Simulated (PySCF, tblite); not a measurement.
# C₆H₉F: infrared bands, NMR shifts, spin-spin couplings, electronic excitations and K edges in gas and solvents, part 2 of 3

tblite 0.8.0 and PySCF 2.14.0. Atoms count from 0. Earlier steps stand in the parts before.

## 6. Indirect couplings: B3LYP/pcJ-1

What the job is given:

```
{"job": {"kind": "j", "xc": "B3LYP", "basis": "pcJ-1"}, "charge": 0, "multiplicity": 1}
C     -1.778943     0.616516     0.698672
C     -1.236369    -0.779344     0.442888
C     -0.124696    -0.831277    -0.597531
F      0.124920    -2.148585    -0.914161
C      1.127616    -0.189010    -0.157292
C      2.400677    -0.249900     0.086334
C      1.766271     1.092133     0.292255
H     -2.609180     0.583750     1.419168
H     -1.008957     1.286472     1.107701
H     -2.161768     1.075405    -0.226718
H     -2.036099    -1.443329     0.077086
H     -0.854367    -1.229002     1.373860
H     -0.468375    -0.323799    -1.520770
H      3.320791    -0.826046     0.119883
H      1.937137     1.902199    -0.436747
H      1.584614     1.466160     1.313558
```

With the program's defaults for keys left out, this is: B3LYP/pcJ-1 indirect spin-spin coupling, non-relativistic, gas phase.

The log of the run:

```text
coarse grid: 13184 points
cycle   1  E = -333.6856155284  dE =  7.919e-01  |g| = 6.116e-01  |ddm| = 3.178e+00
cycle   2  E = -333.6365053462  dE =  4.911e-02  |g| = 8.372e-01  |ddm| = 1.080e+00
cycle   3  E = -333.7572159263  dE = -1.207e-01  |g| = 1.007e-01  |ddm| = 6.371e-01
cycle   4  E = -333.7583133757  dE = -1.097e-03  |g| = 6.817e-02  |ddm| = 1.271e-01
cycle   5  E = -333.7593505451  dE = -1.037e-03  |g| = 1.654e-02  |ddm| = 6.204e-02
cycle   6  E = -333.7594071926  dE = -5.665e-05  |g| = 4.726e-03  |ddm| = 1.591e-02
cycle   7  E = -333.7594119653  dE = -4.773e-06  |g| = 8.628e-04  |ddm| = 4.836e-03
final grid: 127200 points
cycle   8  E = -333.8216941772  dE = -1.412e-04  |g| = 7.556e-03  |ddm| = 2.336e-02
cycle   9  E = -333.8216834167  dE =  1.076e-05  |g| = 1.077e-02  |ddm| = 1.341e-02
cycle  10  E = -333.8217056153  dE = -2.220e-05  |g| = 1.119e-03  |ddm| = 8.242e-03
cycle  11  E = -333.8217057082  dE = -9.291e-08  |g| = 7.938e-04  |ddm| = 1.453e-03
cycle  12  E = -333.8217058336  dE = -1.253e-07  |g| = 2.302e-04  |ddm| = 7.208e-04
cycle  13  E = -333.8217058460  dE = -1.244e-08  |g| = 2.367e-05  |ddm| = 2.056e-04
cycle  14  E = -333.8217058461  dE = -9.845e-11  |g| = 8.681e-06  |ddm| = 2.698e-05
converged SCF energy = -333.8217058461

Indirect spin-spin couplings (Hz)
  i      j    bonds     total        FC       PSO       DSO        SD
  0 C    1 C    1     36.656    36.766    -0.298     0.188         -
  0 C    2 C    2      1.446     1.588    -0.185     0.043         -
  0 C    3 F    3      9.609    10.569    -1.245    -0.300     0.585
  0 C    4 C    3      0.283     0.292    -0.046     0.037         -
  0 C    5 C    4      0.403     0.421     0.036    -0.054         -
  0 C    6 C    4      0.861     0.901    -0.059     0.019         -
  0 C    7 H    1    134.078   132.283     1.202     0.594         -
  0 C    8 H    1    134.081   132.328     1.094     0.659         -
  0 C    9 H    1    130.889   129.038     1.216     0.634         -
  0 C   10 H    2     -4.436    -4.451     0.202    -0.187         -
  0 C   11 H    2     -3.188    -3.210     0.200    -0.178         -
  0 C   12 H    3      2.099     2.079    -0.075     0.095         -
  0 C   13 H    5      0.474     0.489     0.232    -0.247         -
  0 C   15 H    5      0.177     0.192    -0.124     0.110         -
  1 C    2 C    1     39.786    40.500    -0.999     0.285         -
  1 C    3 F    2     21.080    23.340    -2.882     0.001     0.621
  1 C    4 C    2     -0.554    -0.431    -0.184     0.060         -
  1 C    5 C    3      3.098     3.047     0.109    -0.057         -
  1 C    6 C    3     -0.374    -0.365     0.002    -0.011         -
  1 C    7 H    2     -2.826    -2.858     0.186    -0.155         -
  1 C    8 H    2     -4.141    -4.168     0.152    -0.125         -
  1 C    9 H    2     -3.826    -3.874     0.192    -0.144         -
  1 C   10 H    1    134.699   133.013     0.760     0.926         -
  1 C   11 H    1    135.039   133.357     0.742     0.941         -
  1 C   12 H    2     -3.933    -3.851    -0.064    -0.017         -
  1 C   13 H    4     -1.727    -1.712     0.240    -0.254         -
  1 C   14 H    4      0.404     0.412     0.183    -0.191         -
  1 C   15 H    4      0.801     0.813    -0.026     0.014         -
  2 C    3 F    1   -238.138  -282.473    22.111     0.881    21.343
  2 C    4 C    1     69.618    71.413    -2.134     0.339         -
  2 C    5 C    2     -4.370    -3.724    -0.586    -0.059         -
  2 C    6 C    2      1.771     2.091    -0.296    -0.025         -
  2 C    7 H    3     15.105    15.089     0.338    -0.322         -
  2 C    8 H    3      1.593     1.565    -0.102     0.129         -
  2 C    9 H    3      3.688     3.672    -0.150     0.166         -
  2 C   10 H    2     -6.986    -6.879    -0.202     0.095         -
  2 C   11 H    2     -6.153    -6.053    -0.190     0.091         -
  2 C   12 H    1    154.672   153.944    -0.577     1.304         -
  2 C   13 H    3      1.880     2.003     0.162    -0.286         -
  2 C   14 H    3     -1.611    -1.564     0.079    -0.126         -
  2 C   15 H    3     -1.663    -1.598     0.082    -0.147         -
  3 F    4 C    2     28.012    30.237    -2.188     0.109    -0.145
  3 F    5 C    3      7.919     8.222     0.015    -0.081    -0.237
  3 F    6 C    3      9.043     9.077    -0.717    -0.322     1.005
  3 F    7 H    4      3.206     3.192     1.121    -1.215     0.108
  3 F    8 H    4     -2.163    -1.425     0.461    -1.182    -0.017
  3 F    9 H    4     -1.321    -1.271     0.859    -0.953     0.043
  3 F   10 H    3     13.432    13.000     0.826     0.293    -0.686
  3 F   11 H    3      3.288     2.754     1.049    -0.137    -0.378
  3 F   12 H    2     54.755    50.388     8.721    -0.900    -3.455
  3 F   13 H    4      4.428     4.200     0.544    -0.320     0.003
  3 F   14 H    4      0.289     0.168     1.162    -1.101     0.060
  3 F   15 H    4      0.190     0.205     1.113    -1.163     0.035
  4 C    5 C    1     67.581    73.353    -5.979     0.207         -
  4 C    6 C    1     10.457    11.132    -0.871     0.196         -
  4 C    7 H    4     -0.443    -0.442     0.206    -0.207         -
  4 C    9 H    4     -0.172    -0.146    -0.034     0.008         -
  4 C   10 H    3      8.572     8.605     0.309    -0.343         -
  4 C   11 H    3      4.815     4.759    -0.186     0.242         -
  4 C   12 H    2     -5.794    -5.604    -0.328     0.138         -
  4 C   13 H    2      3.051     3.363     0.437    -0.749         -
  4 C   14 H    2     -1.493    -1.446     0.210    -0.257         -
  4 C   15 H    2     -1.454    -1.402     0.196    -0.248         -
  5 C    6 C    1     13.801    14.708    -1.055     0.148         -
  5 C   10 H    4      1.335     1.300     0.399    -0.364         -
  5 C   11 H    4     -0.240    -0.276     0.102    -0.066         -
  5 C   12 H    3      6.278     6.224     0.426    -0.372         -
  5 C   13 H    1    245.323   245.431    -0.870     0.761         -
  5 C   14 H    2     -1.336    -1.253     0.304    -0.386         -
  5 C   15 H    2     -1.116    -1.019     0.280    -0.377         -
  6 C    7 H    5      0.345     0.358     0.151    -0.164         -
  6 C    8 H    5      0.563     0.557    -0.377     0.383         -
  6 C   10 H    4     -0.217    -0.189     0.291    -0.319         -
  6 C   12 H    3     -0.309    -0.245     0.043    -0.106         -
  6 C   13 H    2      3.274     3.202     0.715    -0.644         -
  6 C   14 H    1    173.476   172.162     0.559     0.755         -
  6 C   15 H    1    174.802   173.483     0.548     0.771         -
  7 H    8 H    2    -14.773   -14.860     2.526    -2.439         -
  7 H    9 H    2    -14.770   -14.847     2.574    -2.497         -
  7 H   10 H    3      5.063     5.164     0.290    -0.390         -
  7 H   11 H    3      3.571     3.675     0.345    -0.449         -
  7 H   12 H    4     -0.479    -0.433     1.297    -1.343         -
  8 H    9 H    2    -13.683   -13.774     2.393    -2.302         -
  8 H   10 H    3     18.085    18.159     2.605    -2.679         -
  8 H   11 H    3      4.733     4.823     0.229    -0.319         -
  8 H   12 H    4     -0.294    -0.234     0.195    -0.256         -
  9 H   10 H    3      3.933     4.020     0.397    -0.485         -
  9 H   11 H    3     16.985    17.063     2.626    -2.703         -
  9 H   12 H    4     -0.245    -0.335    -1.542     1.632         -
 10 H   11 H    2    -14.110   -14.276     1.926    -1.760         -
 10 H   12 H    3      4.509     4.559     0.193    -0.243         -
 10 H   13 H    5     -0.427    -0.354     1.118    -1.190         -
 10 H   15 H    5      0.296     0.367     1.017    -1.088         -
 11 H   12 H    3     13.155    13.265     2.555    -2.665         -
 12 H   13 H    4     -3.266    -3.184     1.375    -1.457         -
 12 H   14 H    4      1.010     1.064    -0.160     0.107         -
 12 H   15 H    4      0.152     0.229     1.014    -1.091         -
 13 H   14 H    3     -2.124    -1.998     1.839    -1.965         -
 13 H   15 H    3     -2.288    -2.163     1.833    -1.958         -
 14 H   15 H    2      9.438     9.301     2.866    -2.730         -
```

It took 83 s on 1 thread of Arm Neoverse V2, shared host; peak memory 1.1 GiB.

A choice of the couplings up to four bonds, sorted by the number of bonds, with means over like pairs; isotopes 13C, 19F, 1H:

```csv
pair,bonds,J (Hz),Fermi contact (Hz),dihedral (°)
C5–H13,1,245.3,245.4,–
C2–F3,1,-238.1,-282.5,–
C6–H15,1,174.8,173.5,–
C6–H14,1,173.5,172.2,–
C2–H12,1,154.7,153.9,–
C1–H11,1,135.0,133.4,–
C1–H10,1,134.7,133.0,–
C0–H7,1,133.0,131.2,–
C2–C4,1,69.6,71.4,–
F3–H12,2,54.8,50.4,–
F3–C4,2,28.0,30.2,–
C1–F3,2,21.1,23.3,–
H7–H8,2,-14.4,-14.5,–
H10–H11,2,-14.1,-14.3,–
H14–H15,2,9.4,9.3,–
C2–H10,2,-7.0,-6.9,–
C2–H11,2,-6.2,-6.1,–
C4–H12,2,-5.8,-5.6,–
F3–H10,3,13.4,13.0,-48
H11–H12,3,13.2,13.3,-176
C0–F3,3,9.6,10.6,-170
F3–C6,3,9.0,9.1,177
H7–H10,3,9.0,9.1,–
C4–H10,3,8.6,8.6,-170
H7–H11,3,8.4,8.5,–
F3–C5,3,7.9,8.2,0
C2–H7,3,6.8,6.8,–
F3–H13,4,4.4,4.2,–
H12–H13,4,-3.3,-3.2,–
C1–H13,4,-1.7,-1.7,–
C5–H10,4,1.3,1.3,–
H12–H14,4,1.0,1.1,–
```

The spin-dipole term was solved for some atoms only; pairs without it lack that part.

Shifts (PBE0/pcSseg-1, unscaled) and these couplings together give the proton spectrum at 500 MHz below.

1H NMR δ 7.07 (ddt, J = 4.4, 3.3, 2.2 Hz, 1H), 5.24 (m, 1H), 1.93 (m, 1H), 1.70 (m, 1H), 1.43 (m, 1H), 1.40 (m, 1H), 1.17 (t, J = 8.7 Hz, 3H).

## 7. Ultraviolet spectrum: wB97X-D/def2-SVPD

Settings changed since step 6:

```diff
@@ -1,2 +1,2 @@
-{"job": {"kind": "j", "xc": "B3LYP", "basis": "pcJ-1"}, "charge": 0, "multiplicity": 1}
+{"job": {"kind": "uv", "xc": "wB97X-D", "basis": "def2-SVPD", "ip": true, "dynamic": false}, "charge": 0, "multiplicity": 1}
 C     -1.778943     0.616516     0.698672
```

Level: TDDFT wB97X-D/def2-SVPD, vertical, gas phase, core orbitals frozen in the response.

The log of the run:

```text
coarse grid: 13184 points
cycle   1  E = -333.3620261821  dE =  1.071e+00  |g| = 5.110e-01  |ddm| = 6.140e+00
cycle   2  E = -333.3673837459  dE = -5.358e-03  |g| = 5.526e-01  |ddm| = 1.343e+00
cycle   3  E = -333.4167303722  dE = -4.935e-02  |g| = 5.701e-02  |ddm| = 6.201e-01
cycle   4  E = -333.4172853692  dE = -5.550e-04  |g| = 2.848e-02  |ddm| = 1.544e-01
cycle   5  E = -333.4174758887  dE = -1.905e-04  |g| = 6.091e-03  |ddm| = 6.415e-02
cycle   6  E = -333.4174842486  dE = -8.360e-06  |g| = 2.365e-03  |ddm| = 1.665e-02
final grid: 127200 points
cycle   7  E = -333.4706974368  dE = -1.136e-04  |g| = 6.496e-03  |ddm| = 2.003e-01
cycle   8  E = -333.4706959679  dE =  1.469e-06  |g| = 7.843e-03  |ddm| = 2.662e-02
cycle   9  E = -333.4707065208  dE = -1.055e-05  |g| = 4.301e-04  |ddm| = 8.277e-03
cycle  10  E = -333.4707065806  dE = -5.984e-08  |g| = 3.303e-04  |ddm| = 2.761e-03
cycle  11  E = -333.4707066058  dE = -2.523e-08  |g| = 6.032e-05  |ddm| = 6.256e-04
cycle  12  E = -333.4707066071  dE = -1.229e-09  |g| = 1.728e-05  |ddm| = 2.340e-04
cycle  13  E = -333.4707066072  dE = -1.280e-10  |g| = 4.256e-06  |ddm| = 9.940e-05
converged SCF energy = -333.4707066072

Static polarisability (au): isotropic 70.587, principal 58.501 71.649 81.610

Singlet excitations
state   eV       nm        f      main configurations
  1   6.4088    193.5   0.14177   H->L 0.89
  2   6.8179    181.9   0.00342   H-1->L 0.85, H-1->L+1 0.08
  3   7.2598    170.8   0.00113   H->L+1 0.59, H->L+2 0.26
  4   7.6647    161.8   0.02268   H->L+2 0.61, H->L+1 0.16
  5   7.7683    159.6   0.00160   H-3->L 0.48, H-2->L 0.10, H-4->L 0.10
  6   7.9736    155.5   0.00135   H->L+4 0.49, H->L+6 0.10, H->L+3 0.09
  7   8.3642    148.2   0.05909   H->L+3 0.41, H->L+4 0.24, H->L+6 0.14
  8   8.5806    144.5   0.01643   H->L+7 0.39, H->L+6 0.21, H->L+3 0.13
  9   8.6912    142.7   0.04381   H-1->L+1 0.64, H-1->L+2 0.14
 10   8.8019    140.9   0.02018   H->L+5 0.42, H->L+7 0.14, H->L+1 0.10

Triplet excitations (Tamm-Dancoff, eV): 4.2514 6.4468 7.1924 7.3636
Vertical ionisation energy (delta-SCF) = 9.2855 eV
```

Run time: 73 s. Hardware: 1 thread of Arm Neoverse V2, shared host; peak memory 0.93 GiB.

Frontier orbitals and where they lie:

```csv
orbital,eV,atoms
HOMO−3,-11.62,"C4 22 %, C5 16 %, C6 12 %"
HOMO−2,-11.50,"C1 19 %, F3 18 %, C2 13 %"
HOMO−1,-10.38,"C6 34 %, C5 18 %, C4 17 %"
HOMO,-8.96,"C5 30 %, C4 27 %, C6 17 %"
LUMO,1.83,"C5 30 %, C4 26 %, C2 8 %"
LUMO+1,2.48,"C0 19 %, C6 15 %, C5 9 %"
LUMO+2,2.79,"C5 28 %, H13 15 %, F3 11 %"
```

With each of the 10 states as a Gaussian band of 0.4 eV half-width at 1/e, the curve within the window shown has maxima at 193 nm (ε 5,800), 145 nm (ε 4,700) L/(mol cm). Beyond the last state computed it falls off for lack of states. The curve at chosen wavelengths:

nm, ε (L/mol/cm) and a bar:
```
      136       1285 #####
      139       2821 ##############
      142       4237 ######################
      145       4716 #########################
      148       4121 #####################
      151       2974 ##############
      154       1968 #########
      158       1342 #####
      161       1174 ####
      164        985 ###
      167        732 #
      170        519 
      173        474 
      176        708 #
      179       1316 #####
      182       2321 ###########
      185       3588 ##################
      188       4807 #########################
      191       5612 ##############################
      195       5658 ##############################
      198       4970 ##########################
      201       3928 ####################
      204       2819 ##############
      207       1853 ########
      210       1124 ####
      213        633 #
```

Leading natural transition orbitals of singlet state 1: the hole lies on C4, C5 about 27 % each; H14, H15 about 14 % each; the particle on C4, C5 about 30 % each; H13 14 %.

Further results of this job:

```csv
property,computed
dipole moment (D),1.52
polarisability (Å³),10.46
HOMO–LUMO gap (eV),10.79
−ε(HOMO) (eV),8.96
```

## 8. Nuclear shieldings: B97-2/pcSseg-1

Settings changed since step 7:

```diff
@@ -1,2 +1,2 @@
-{"job": {"kind": "uv", "xc": "wB97X-D", "basis": "def2-SVPD", "ip": true, "dynamic": false}, "charge": 0, "multiplicity": 1}
+{"job": {"kind": "nmr", "xc": "B97-2", "basis": "pcSseg-1", "pop": false}, "charge": 0, "multiplicity": 1}
 C     -1.778943     0.616516     0.698672
```

Method: GIAO B97-2/pcSseg-1 NMR shielding, non-relativistic, gas phase.

The log of the run:

```text
coarse grid: 13184 points
cycle   1  E = -333.5516886129  dE =  8.417e-01  |g| = 5.765e-01  |ddm| = 3.463e+00
cycle   2  E = -333.5122417843  dE =  3.945e-02  |g| = 7.798e-01  |ddm| = 1.060e+00
cycle   3  E = -333.6155190324  dE = -1.033e-01  |g| = 9.291e-02  |ddm| = 6.343e-01
cycle   4  E = -333.6169709225  dE = -1.452e-03  |g| = 4.775e-02  |ddm| = 1.189e-01
cycle   5  E = -333.6174853772  dE = -5.145e-04  |g| = 1.361e-02  |ddm| = 4.963e-02
cycle   6  E = -333.6175254714  dE = -4.009e-05  |g| = 3.498e-03  |ddm| = 1.486e-02
cycle   7  E = -333.6175282543  dE = -2.783e-06  |g| = 6.544e-04  |ddm| = 4.239e-03
final grid: 127200 points
cycle   8  E = -333.6568678915  dE = -6.407e-05  |g| = 6.533e-03  |ddm| = 3.761e-02
cycle   9  E = -333.6568622841  dE =  5.607e-06  |g| = 8.939e-03  |ddm| = 1.020e-02
cycle  10  E = -333.6568734977  dE = -1.121e-05  |g| = 6.519e-04  |ddm| = 6.653e-03
cycle  11  E = -333.6568735554  dE = -5.771e-08  |g| = 3.940e-04  |ddm| = 9.429e-04
cycle  12  E = -333.6568735918  dE = -3.644e-08  |g| = 1.018e-04  |ddm| = 4.155e-04
cycle  13  E = -333.6568735943  dE = -2.430e-09  |g| = 1.781e-05  |ddm| = 9.447e-05
cycle  14  E = -333.6568735943  dE = -7.287e-11  |g| = 4.111e-06  |ddm| = 1.732e-05
converged SCF energy = -333.6568735943

GIAO shielding tensors (ppm)
atom      isotropic    diamagn.    paramagn.     s11        s22        s33       span
  0 C      171.458     247.912     -76.453    164.959    166.600    182.816     17.857
  1 C      151.312     247.707     -96.395    131.705    154.021    168.210     36.506
  2 C       90.862     240.705    -149.843     58.338     75.372    138.876     80.538
  3 F      376.057     472.680     -96.622    347.058    379.217    401.896     54.838
  4 C       59.008     256.504    -197.496    -87.714     97.784    166.954    254.667
  5 C       77.138     257.212    -180.074    -58.932    109.236    181.110    240.042
  6 C      170.798     249.275     -78.477    134.565    146.147    231.683     97.118
  7 H       30.191      27.755       2.436     25.892     27.394     37.287     11.395
  8 H       30.056      31.069      -1.012     24.572     29.869     35.729     11.158
  9 H       30.325      29.872       0.453     26.762     28.197     36.015      9.252
 10 H       29.436      29.580      -0.143     24.630     29.122     34.557      9.927
 11 H       29.677      30.523      -0.846     26.464     29.058     33.509      7.045
 12 H       26.138      29.586      -3.448     23.353     26.542     28.520      5.167
 13 H       24.379      32.366      -7.988     20.600     24.491     28.045      7.445
 14 H       29.946      29.847       0.099     25.099     26.723     38.017     12.918
 15 H       29.976      30.297      -0.320     25.173     27.391     37.364     12.191
```

Run time: 14 s. Hardware: 1 thread of Arm Neoverse V2, shared host; peak memory 0.78 GiB.

This run: δ C4 124.7, C5 106.6, C2 92.8, C1 32.4, H13 7.00, H12 5.24 ppm.

## 9. Nuclear shieldings: PBE0/pcSseg-1 in chloroform

Settings changed since step 8:

```diff
@@ -1,2 +1,2 @@
-{"job": {"kind": "nmr", "xc": "B97-2", "basis": "pcSseg-1", "pop": false}, "charge": 0, "multiplicity": 1}
+{"job": {"kind": "nmr", "xc": "PBE0", "basis": "pcSseg-1", "solvent": "chloroform", "pop": true}, "charge": 0, "multiplicity": 1}
 C     -1.778943     0.616516     0.698672
```

Level: GIAO PBE0/pcSseg-1 NMR shielding, non-relativistic, IEF-PCM chloroform.

The log of the run:

```text
coarse grid: 13184 points
cycle   1  E = -333.2819105490  dE =  8.761e-01  |g| = 5.383e-01  |ddm| = 3.451e+00
cycle   2  E = -333.2568402168  dE =  2.507e-02  |g| = 6.887e-01  |ddm| = 8.848e-01
cycle   3  E = -333.3386439649  dE = -8.180e-02  |g| = 7.584e-02  |ddm| = 5.129e-01
cycle   4  E = -333.3395339941  dE = -8.900e-04  |g| = 4.166e-02  |ddm| = 9.152e-02
cycle   5  E = -333.3399302737  dE = -3.963e-04  |g| = 9.665e-03  |ddm| = 3.876e-02
cycle   6  E = -333.3399494424  dE = -1.917e-05  |g| = 3.124e-03  |ddm| = 1.007e-02
cycle   7  E = -333.3399515885  dE = -2.146e-06  |g| = 5.203e-04  |ddm| = 3.247e-03
final grid: 127200 points
cycle   8  E = -333.3905090570  dE = -3.828e-05  |g| = 8.258e-03  |ddm| = 3.192e-02
cycle   9  E = -333.3905018467  dE =  7.210e-06  |g| = 1.049e-02  |ddm| = 1.578e-02
cycle  10  E = -333.3905254762  dE = -2.363e-05  |g| = 1.290e-03  |ddm| = 8.514e-03
cycle  11  E = -333.3905257625  dE = -2.863e-07  |g| = 2.840e-04  |ddm| = 1.191e-03
cycle  12  E = -333.3905257766  dE = -1.402e-08  |g| = 1.441e-04  |ddm| = 3.483e-04
cycle  13  E = -333.3905257813  dE = -4.692e-09  |g| = 1.925e-05  |ddm| = 1.317e-04
cycle  14  E = -333.3905257813  dE = -6.958e-11  |g| = 7.532e-06  |ddm| = 2.139e-05
converged SCF energy = -333.3905257813

GIAO shielding tensors (ppm)
atom      isotropic    diamagn.    paramagn.     s11        s22        s33       span
  0 C      173.351     248.087     -74.736    166.723    168.588    184.741     18.018
  1 C      152.366     247.793     -95.427    131.758    155.630    169.711     37.953
  2 C       89.996     240.855    -150.859     56.189     73.919    139.879     83.690
  3 F      382.248     473.244     -90.996    351.968    387.797    406.978     55.010
  4 C       55.900     256.339    -200.439    -95.665     95.987    167.379    263.045
  5 C       75.880     257.419    -181.539    -63.622    107.759    183.505    247.127
  6 C      172.518     249.009     -76.491    135.257    147.975    234.323     99.067
  7 H       30.023      27.604       2.418     25.592     27.152     37.325     11.733
  8 H       29.976      30.779      -0.803     24.348     29.758     35.820     11.472
  9 H       30.125      29.590       0.536     26.426     27.944     36.006      9.580
 10 H       29.268      29.460      -0.192     24.344     28.916     34.543     10.199
 11 H       29.525      30.315      -0.790     26.219     28.890     33.466      7.247
 12 H       25.800      29.200      -3.401     22.985     26.181     28.233      5.248
 13 H       24.015      32.024      -8.009     20.186     23.946     27.913      7.727
 14 H       29.824      29.643       0.181     24.934     26.457     38.080     13.146
 15 H       29.819      29.989      -0.170     24.938     27.121     37.398     12.460
```

Wall time 17 s (1 thread of Arm Neoverse V2, shared host); peak memory 0.92 GiB.

Key values: δ C4 129.3, C5 109.3, C2 95.2, C1 32.8, H13 7.23, H12 5.45 ppm.

(Part 2 of 3 ends here.)
